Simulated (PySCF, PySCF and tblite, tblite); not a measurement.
# C5H13GeN: a path driven as pyramidal inversion, and NMR exchange

How fast is pyramidal inversion in C5H13GeN (`C[CH2][GeH2][C@@H]1CCN1`), and when do the exchanging lines merge?

Programs: PySCF 2.14.0 with density-fitted response routines of our own, and tblite 0.8.0. All values are computed, except where a source is named. Atoms count from 0 throughout.

### Step 1. The molecule as given

20 atoms, charge 0, multiplicity 1; geometry from: force field or distance geometry start.

Bonds of the start (Å): C0–C1 1.54, C0–H7 1.10, C0–H8 1.11, C0–H9 1.11, C1–Ge2 1.95, C1–H10 1.10, C1–H11 1.12, C3–C4 1.53, C3–H14 1.12, C3–N6 1.46, C4–C5 1.53, C4–H15 1.11, C4–H16 1.11, C5–H17 1.11, C5–H18 1.11, C5–N6 1.47, Ge2–C3 1.97, Ge2–H12 1.55, Ge2–H13 1.55, N6–H19 1.04.

### Step 2. GFN2-xTB relaxation, start minimum

Job settings and geometry (Å):

```
{"job": {"xc": "GFN2-xTB", "basis": "xTB", "kind": "relax"}, "charge": 0, "multiplicity": 1}
C      2.989300    -0.690800    -0.143900
C      1.476200    -0.556100    -0.372800
Ge     0.724100     0.709700     0.902400
C     -1.205900     0.905500     0.573700
C     -1.957100    -0.419700     0.674900
C     -2.213600    -0.211000    -0.814800
N     -1.478100     1.061000    -0.849200
H      3.408900    -1.410600    -0.863700
H      3.192400    -1.052200     0.888000
H      3.470700     0.294000    -0.290100
H      1.280200    -0.210300    -1.398900
H      0.993800    -1.552900    -0.219200
H      0.947700     0.216600     2.357100
H      1.401100     2.090600     0.703600
H     -1.669400     1.710300     1.203100
H     -1.323500    -1.304100     0.890400
H     -2.882600    -0.341400     1.278300
H     -3.290900    -0.093000    -1.052500
H     -1.702700    -0.972200    -1.434700
H     -2.165800     1.837100    -0.958100
```

Started as:

```console
$ OMP_NUM_THREADS=1 python ens_run.py task.json out
```

One launch serves the whole session.

Standard output:

```text
step      E/eV     max force
  0    -601.97297    1.846
  1    -602.10105    0.659
  2    -602.15524    0.446
  3    -602.18788    0.380
  4    -602.20428    0.264
  5    -602.22002    0.229
  6    -602.23024    0.283
  7    -602.23773    0.234
  8    -602.24211    0.152
  9    -602.24509    0.133
 10    -602.24735    0.131
 11    -602.24916    0.132
 12    -602.25053    0.086
 13    -602.25154    0.096
 14    -602.25238    0.075
 15    -602.25314    0.077
 16    -602.25381    0.057
 17    -602.25438    0.056
 18    -602.25494    0.059
 19    -602.25560    0.076
 20    -602.25634    0.074
 21    -602.25710    0.072
 22    -602.25784    0.065
 23    -602.25862    0.075
 24    -602.25946    0.085
 25    -602.26026    0.067
 26    -602.26088    0.054
 27    -602.26131    0.057
 28    -602.26162    0.044
 29    -602.26191    0.043
 30    -602.26221    0.045
 31    -602.26249    0.044
 32    -602.26272    0.040
 33    -602.26289    0.026
 34    -602.26301    0.024
 35    -602.26312    0.023
 36    -602.26320    0.024
 37    -602.26328    0.024
 38    -602.26338    0.025
 39    -602.26351    0.034
 40    -602.26366    0.037
 41    -602.26382    0.025
 42    -602.26394    0.025
 43    -602.26406    0.027
 44    -602.26421    0.041
 45    -602.26439    0.042
 46    -602.26458    0.028
 47    -602.26474    0.030
 48    -602.26488    0.032
 49    -602.26503    0.045
 50    -602.26518    0.040
 51    -602.26529    0.021
 52    -602.26536    0.020
 53    -602.26542    0.022
 54    -602.26548    0.024
 55    -602.26555    0.024
 56    -602.26563    0.025
 57    -602.26571    0.024
 58    -602.26581    0.025
 59    -602.26596    0.040
 60    -602.26615    0.046
 61    -602.26633    0.036
 62    -602.26647    0.028
 63    -602.26659    0.027
 64    -602.26674    0.038
 65    -602.26693    0.049
 66    -602.26714    0.044
 67    -602.26731    0.031
 68    -602.26748    0.039
 69    -602.26764    0.039
 70    -602.26783    0.046
 71    -602.26795    0.036
 72    -602.26807    0.025
 73    -602.26818    0.026
 74    -602.26832    0.039
 75    -602.26846    0.037
 76    -602.26857    0.025
 77    -602.26864    0.016
 78    -602.26869    0.026
 79    -602.26875    0.036
 80    -602.26882    0.033
 81    -602.26890    0.018
 82    -602.26896    0.019
 83    -602.26903    0.027
 84    -602.26911    0.039
 85    -602.26922    0.037
 86    -602.26932    0.024
 87    -602.26941    0.024
 88    -602.26953    0.031
 89    -602.26968    0.045
 90    -602.26986    0.044
 91    -602.27002    0.031
 92    -602.27015    0.026
 93    -602.27029    0.028
 94    -602.27047    0.041
 95    -602.27067    0.041
 96    -602.27089    0.028
 97    -602.27105    0.023
 98    -602.27119    0.026
 99    -602.27132    0.030
100    -602.27154    0.028
101    -602.27172    0.029
102    -602.27185    0.023
103    -602.27194    0.019
104    -602.27201    0.018
105    -602.27205    0.013
106    -602.27208    0.013
107    -602.27210    0.009
108    -602.27212    0.008
109    -602.27214    0.008
110    -602.27215    0.008
111    -602.27217    0.009
112    -602.27218    0.009
113    -602.27219    0.008
114    -602.27220    0.006
115    -602.27220    0.006
116    -602.27221    0.006
117    -602.27222    0.008
118    -602.27222    0.007
119    -602.27223    0.006
120    -602.27224    0.006
121    -602.27225    0.009
122    -602.27226    0.011
123    -602.27227    0.011
124    -602.27229    0.015
125    -602.27232    0.014
126    -602.27234    0.009
127    -602.27236    0.008
128    -602.27236    0.006
129    -602.27237    0.008
130    -602.27238    0.006
131    -602.27239    0.004
132    -602.27239    0.002
```

The energy fell by 0.299 eV, and the atoms moved 0.23 Å (root mean square).

### Step 3. Relaxed scan, inversion

Job settings and geometry (Å):

```
{"job": {"xc": "GFN2-xTB", "basis": "xTB", "coordinate": [["t", [19, 5, 3, 6], 0.3333333333333333], ["t", [5, 3, 19, 6], 0.3333333333333333], ["t", [3, 19, 5, 6], 0.3333333333333333]], "kind": "drive"}, "charge": 0, "multiplicity": 1}
C      3.088471    -0.629491    -0.170241
C      1.571576    -0.575447    -0.289041
Ge     0.730200     0.693997     0.973907
C     -1.218898     0.842028     0.583614
C     -2.053458    -0.444085     0.653506
C     -2.435323    -0.172536    -0.803962
N     -1.420222     0.881786    -0.876425
H      3.510679    -1.323313    -0.895928
H      3.384033    -0.953662     0.826001
H      3.520079     0.354230    -0.344591
H      1.285018    -0.274543    -1.297496
H      1.156162    -1.571467    -0.127045
H      0.975318     0.286255     2.410355
H      1.377793     2.051202     0.849567
H     -1.693021     1.672084     1.116625
H     -1.460309    -1.346611     0.785379
H     -2.872144    -0.443504     1.370120
H     -3.467232     0.175417    -0.926256
H     -2.247072    -0.981408    -1.514441
H     -1.736798     1.769746    -1.250101
```

Standard output:

```text
point  coordinate     E/eV
  0    -30.000     -602.22140
  1    -20.500     -602.11704
  2    -10.500     -602.02648
  3     -0.100     -601.98945
  4     10.300     -602.01641
  5     20.300     -602.09113
  6     29.800     -602.18410
  7     38.000     -602.22226
```

The highest point is number 3, 5.3 kcal/mol above the first.

### Step 4. Nudged elastic band, leg 1

The job, as its differences from that of step 3:

```diff
@@ -1,2 +1,2 @@
-{"job": {"xc": "GFN2-xTB", "basis": "xTB", "coordinate": [["t", [19, 5, 3, 6], 0.3333333333333333], ["t", [5, 3, 19, 6], 0.3333333333333333], ["t", [3, 19, 5, 6], 0.3333333333333333]], "kind": "drive"}, "charge": 0, "multiplicity": 1}
+{"job": {"xc": "GFN2-xTB", "basis": "xTB", "kind": "neb"}, "charge": 0, "multiplicity": 1}
 C      3.088471    -0.629491    -0.170241
```

Standard output:

```text
image   E - E0 / eV
  0       0.0000
  1       0.0417
  2       0.2822
  3       0.1202
  4       0.0627
  5       0.0492
  6       0.0450
```

The highest point is number 2, 6.5 kcal/mol above the first.

### Step 5. Saddle search, leg 1

Job settings and geometry (Å):

```
{"job": {"xc": "GFN2-xTB", "basis": "xTB", "kind": "saddle"}, "charge": 0, "multiplicity": 1}
C      3.086286    -0.630934    -0.227466
C      1.571851    -0.590324    -0.381108
Ge     0.711980     0.680327     0.881775
C     -1.276391     0.875486     0.592664
C     -2.095083    -0.427059     0.619362
C     -2.435867    -0.172725    -0.855735
N     -1.693975     1.047781    -0.766370
H      3.532060    -1.327158    -0.936107
H      3.358916    -0.943200     0.779135
H      3.513325     0.355367    -0.399304
H      1.312517    -0.298219    -1.400410
H      1.160646    -1.589306    -0.226081
H      1.032027     0.281493     2.307483
H      1.380525     2.028360     0.722229
H     -1.662854     1.652077     1.268884
H     -1.519793    -1.332064     0.800646
H     -2.952184    -0.406171     1.288875
H     -3.505228    -0.035546    -1.068105
H     -2.034778    -0.919922    -1.556719
H     -1.483978     1.751740    -1.443647
```

Standard output:

```text
step      E/eV     max force
  0    -601.99020   0.0548
  1    -601.99107   0.0575
  2    -601.99119   0.0149
  3    -601.99124   0.0066
  4    -601.99119   0.0305
  5    -601.99126   0.0055
  6    -601.99127   0.0024
lowest wavenumbers (cm-1): -645.2 33.1 43.8 60.2 131.9 178.7
```

Point group C1; 1 imaginary mode, 645i cm⁻¹, carried by H19, N6. Steps downhill from it reached both ends.

### Step 6. Shieldings, start: PBE0/pcSseg-1 in benzene

Job settings and geometry (Å):

```
{"job": {"kind": "nmr", "xc": "PBE0", "basis": "pcSseg-1", "solvent": "benzene", "pop": false}, "charge": 0, "multiplicity": 1}
C      3.088471    -0.629491    -0.170241
C      1.571576    -0.575447    -0.289041
Ge     0.730200     0.693997     0.973907
C     -1.218898     0.842028     0.583614
C     -2.053458    -0.444085     0.653506
C     -2.435323    -0.172536    -0.803962
N     -1.420222     0.881786    -0.876425
H      3.510679    -1.323313    -0.895928
H      3.384033    -0.953662     0.826001
H      3.520079     0.354230    -0.344591
H      1.285018    -0.274543    -1.297496
H      1.156162    -1.571467    -0.127045
H      0.975318     0.286255     2.410355
H      1.377793     2.051202     0.849567
H     -1.693021     1.672084     1.116625
H     -1.460309    -1.346611     0.785379
H     -2.872144    -0.443504     1.370120
H     -3.467232     0.175417    -0.926256
H     -2.247072    -0.981408    -1.514441
H     -1.736798     1.769746    -1.250101
```

Standard output:

```text
coarse grid: 70576 points
cycle   1  E = -2329.1633959274  dE = -4.278e-02  |g| = 9.201e-01  |ddm| = 3.966e+00
cycle   2  E = -2329.1279818434  dE =  3.541e-02  |g| = 9.609e-01  |ddm| = 1.101e+00
cycle   3  E = -2329.2433283069  dE = -1.153e-01  |g| = 1.082e-01  |ddm| = 7.004e-01
cycle   4  E = -2329.2454650217  dE = -2.137e-03  |g| = 3.739e-02  |ddm| = 1.100e-01
cycle   5  E = -2329.2457240930  dE = -2.591e-04  |g| = 7.689e-03  |ddm| = 3.398e-02
cycle   6  E = -2329.2457355967  dE = -1.150e-05  |g| = 1.645e-03  |ddm| = 8.401e-03
cycle   7  E = -2329.2457361611  dE = -5.644e-07  |g| = 5.456e-04  |ddm| = 1.708e-03
final grid: 149912 points
cycle   8  E = -2329.2458024440  dE = -4.638e-08  |g| = 6.458e-04  |ddm| = 2.403e-03
cycle   9  E = -2329.2458023806  dE =  6.335e-08  |g| = 8.435e-04  |ddm| = 1.144e-03
cycle  10  E = -2329.2458025390  dE = -1.584e-07  |g| = 4.236e-05  |ddm| = 6.316e-04
cycle  11  E = -2329.2458025393  dE = -3.679e-10  |g| = 1.113e-05  |ddm| = 4.918e-05
converged SCF energy = -2329.2458025393

GIAO shielding tensors (ppm)
atom      isotropic    diamagn.    paramagn.     s11        s22        s33       span
  0 C      175.355     243.825     -68.470    167.561    169.668    188.837     21.275
  1 C      184.268     250.236     -65.969    177.338    180.293    195.172     17.833
  2 Ge    1470.166    2755.295   -1285.129   1350.891   1451.154   1608.453    257.562
  3 C      133.859     250.036    -116.177     99.479    132.702    169.396     69.918
  4 C      162.309     250.768     -88.459    147.602    155.652    183.673     36.071
  5 C      135.819     246.845    -111.026    110.142    126.532    170.783     60.641
  6 N      230.849     318.681     -87.832    180.674    251.614    260.260     79.587
  7 H       30.118      26.838       3.281     24.694     27.303     38.358     13.664
  8 H       30.568      27.958       2.609     25.358     29.073     37.272     11.915
  9 H       30.610      28.166       2.444     25.355     29.227     37.248     11.893
 10 H       30.024      32.346      -2.321     23.567     30.046     36.460     12.893
 11 H       30.519      32.424      -1.905     24.365     30.198     36.993     12.627
 12 H       27.968      30.527      -2.559     21.584     23.110     39.210     17.625
 13 H       28.087      30.759      -2.672     21.333     23.592     39.337     18.004
 14 H       27.187      32.420      -5.233     24.087     27.128     30.346      6.259
 15 H       29.216      31.973      -2.757     25.239     30.093     32.315      7.076
 16 H       29.225      30.142      -0.917     25.418     27.139     35.118      9.701
 17 H       27.565      28.969      -1.404     24.253     25.520     32.922      8.669
 18 H       27.897      29.649      -1.753     24.283     25.522     33.885      9.602
 19 H       30.824      32.958      -2.134     24.257     28.540     39.676     15.419
```

It took 39 s on 1 thread of Arm Neoverse V1, shared host; peak memory 1 GiB.

In short: HOMO -6.08 eV, LUMO 1.27 eV; dipole 1.85 D.

### Step 7. Shieldings, saddle of leg 1: PBE0/pcSseg-1 in benzene

Job settings and geometry (Å):

```
{"job": {"kind": "nmr", "xc": "PBE0", "basis": "pcSseg-1", "solvent": "benzene", "pop": false}, "charge": 0, "multiplicity": 1}
C      3.051896    -0.641231    -0.252064
C      1.533448    -0.596231    -0.352301
Ge     0.709398     0.700215     0.907571
C     -1.280597     0.882985     0.615246
C     -2.076391    -0.434404     0.609474
C     -2.375722    -0.177504    -0.874666
N     -1.670221     1.062093    -0.752394
H      3.468132    -1.352770    -0.964162
H      3.359947    -0.937160     0.749019
H      3.477106     0.339385    -0.457741
H      1.239438    -0.322852    -1.367482
H      1.124954    -1.590839    -0.163910
H      1.052527     0.325532     2.334869
H      1.378537     2.043027     0.712252
H     -1.686524     1.644064     1.296731
H     -1.492879    -1.331028     0.806654
H     -2.955121    -0.428907     1.249512
H     -3.441332    -0.078434    -1.125339
H     -1.921981    -0.903396    -1.565815
H     -1.494616     1.797455    -1.405454
```

Standard output:

```text
coarse grid: 70576 points
cycle   1  E = -2329.1543284109  dE =  6.864e-03  |g| = 9.200e-01  |ddm| = 3.973e+00
cycle   2  E = -2329.1105301056  dE =  4.380e-02  |g| = 9.808e-01  |ddm| = 1.094e+00
cycle   3  E = -2329.2340157233  dE = -1.235e-01  |g| = 1.134e-01  |ddm| = 7.357e-01
cycle   4  E = -2329.2364082599  dE = -2.393e-03  |g| = 4.225e-02  |ddm| = 1.288e-01
cycle   5  E = -2329.2367378766  dE = -3.296e-04  |g| = 6.881e-03  |ddm| = 3.890e-02
cycle   6  E = -2329.2367476325  dE = -9.756e-06  |g| = 1.708e-03  |ddm| = 7.894e-03
final grid: 149912 points
cycle   7  E = -2329.2367780085  dE =  3.226e-07  |g| = 2.139e-03  |ddm| = 4.259e-03
cycle   8  E = -2329.2367771726  dE =  8.360e-07  |g| = 2.818e-03  |ddm| = 4.036e-03
cycle   9  E = -2329.2367791600  dE = -1.987e-06  |g| = 1.391e-04  |ddm| = 2.311e-03
cycle  10  E = -2329.2367791631  dE = -3.115e-09  |g| = 2.710e-05  |ddm| = 1.321e-04
cycle  11  E = -2329.2367791633  dE = -1.837e-10  |g| = 4.025e-06  |ddm| = 3.174e-05
converged SCF energy = -2329.2367791633

GIAO shielding tensors (ppm)
atom      isotropic    diamagn.    paramagn.     s11        s22        s33       span
  0 C      174.632     244.014     -69.381    166.248    168.739    188.909     22.661
  1 C      184.270     250.728     -66.457    176.040    181.059    195.712     19.672
  2 Ge    1472.757    2755.893   -1283.137   1346.329   1451.601   1620.340    274.012
  3 C      129.778     247.658    -117.880    104.772    123.234    161.329     56.557
  4 C      162.366     251.804     -89.438    149.448    157.372    180.278     30.831
  5 C      134.303     245.380    -111.077    115.307    120.886    166.715     51.408
  6 N      252.194     325.670     -73.476    170.583    283.278    302.722    132.140
  7 H       30.121      26.980       3.141     24.663     27.293     38.407     13.744
  8 H       30.589      28.202       2.387     25.430     29.144     37.193     11.764
  9 H       30.639      28.425       2.214     25.492     29.218     37.206     11.715
 10 H       30.446      32.912      -2.466     24.303     30.221     36.813     12.510
 11 H       30.583      32.576      -1.993     24.477     30.168     37.104     12.627
 12 H       27.875      30.744      -2.869     21.509     23.113     39.003     17.495
 13 H       28.136      31.096      -2.960     21.663     23.676     39.068     17.404
 14 H       26.904      31.119      -4.216     22.435     26.927     31.349      8.914
 15 H       29.330      31.876      -2.547     24.849     30.369     32.771      7.923
 16 H       28.898      29.540      -0.642     25.299     26.616     34.779      9.480
 17 H       27.365      27.843      -0.478     23.608     24.681     33.805     10.197
 18 H       27.408      30.130      -2.723     23.683     26.148     32.393      8.710
 19 H       31.812      35.056      -3.244     23.860     29.597     41.978     18.118
```

It took 49 s on 1 thread of Arm Neoverse V1, shared host; peak memory 1 GiB.

This run: HOMO -5.38 eV, LUMO 1.26 eV; dipole 1.24 D.

Orbitals, density, ELF and potential are computed afterwards from the orbital file.

Frontier orbitals at PBE0/pcSseg-1, with the share of their density that lies nearest to each atom:

```
orbital  energy (eV)                                                      lies on
   HOMO        -5.38                                     N6 50 %; C3 8 %; Ge2 8 %
   LUMO         1.26  H11, H15 about 12 % each; H10, H18 about 10 % each; H19 8 %
```

ELF in a plane through or near 9 of the atoms.

Ten even steps from ' ' (0.00) to '@' (1.00):
```
                                                        
                                                        
                                                        
                                  ::--..                
                    ..::::..    ..@@@@##..              
                  ..::--::::::..++@@@@@@--              
                  ..--..--::--++**@@@@%%..              
            ..    ..::++--**--@@::--**::                
        ..::==--  ..==::++::++%%::--++..                
        ..++**++==++%%##----==++==++::..                
        ..==..######..**++::      ::++++======::        
        ==##++::%%**::====..      ==::::%%@@@@%%        
      ::@@@@@@%%==++++**==      ::##--..@@@@@@@@..      
      --@@@@@@%%....--==..    ..@@@@@@##**@@@@%%        
        %%@@@@==      ..      --@@@@@@##..--++::        
          ....                  %%@@@@==                
                                ..==--                  
                                                        
                                                        
                                                        
```
The map spans 12.4 Å across and 9.4 Å up, centred on the molecule. Atoms in the plane (x, y in Å): C0 (-3.1, -0.4), C1 (-1.6, -0.5), Ge2 (-0.6, 1.2), C3 (1.4, 0.9), C5 (2.3, -0.9), H7 (-3.6, -1.4), H14 (1.9, 1.9), H17 (3.4, -1.2), H18 (1.8, -1.9).

log10 of the density (e/Å³) in the same plane.

Ten even steps from ' ' (-4.0) to '@' (2.3):
```
                                                        
                    ........                            
                ....::::::::::..........                
              ..::::--------::::::----::..              
            ....::----======------====--::..            
          ....::--====++++++====++++++==--::..          
        ..::::::--==++**##**++++++****++--::..          
    ..::----====--==++##@@%%**********++----::..        
    ..::--==++++====++**%%##**********++==--::..        
    ::--==++****++++******++++++******++==----::..      
  ..::--==****%%****##**++======++******++++==--..      
  ..::--++****##****%%**++==----==**####****++==::..    
  ..::--++******++++****++==----==**####****++==::..    
    ..--==++++++====++====------++******++++==--::..    
    ..::--======----------::::--==**++++====--::..      
      ..::::::::::::::::::....::--====----::::..        
        ..................  ....::----::::....          
                                ..........              
                                                        
                                                        
```
The map spans 12.4 Å across and 9.4 Å up, centred on the molecule. Atoms in the plane (x, y in Å): C0 (-3.1, -0.4), C1 (-1.6, -0.5), Ge2 (-0.6, 1.2), C3 (1.4, 0.9), C5 (2.3, -0.9), H7 (-3.6, -1.4), H14 (1.9, 1.9), H17 (3.4, -1.2), H18 (1.8, -1.9).

On the surface of density 0.002 e/bohr³ the electrostatic potential runs from -0.53 V near N6 to 1.18 V near H19.

[end of part 1 of 2]
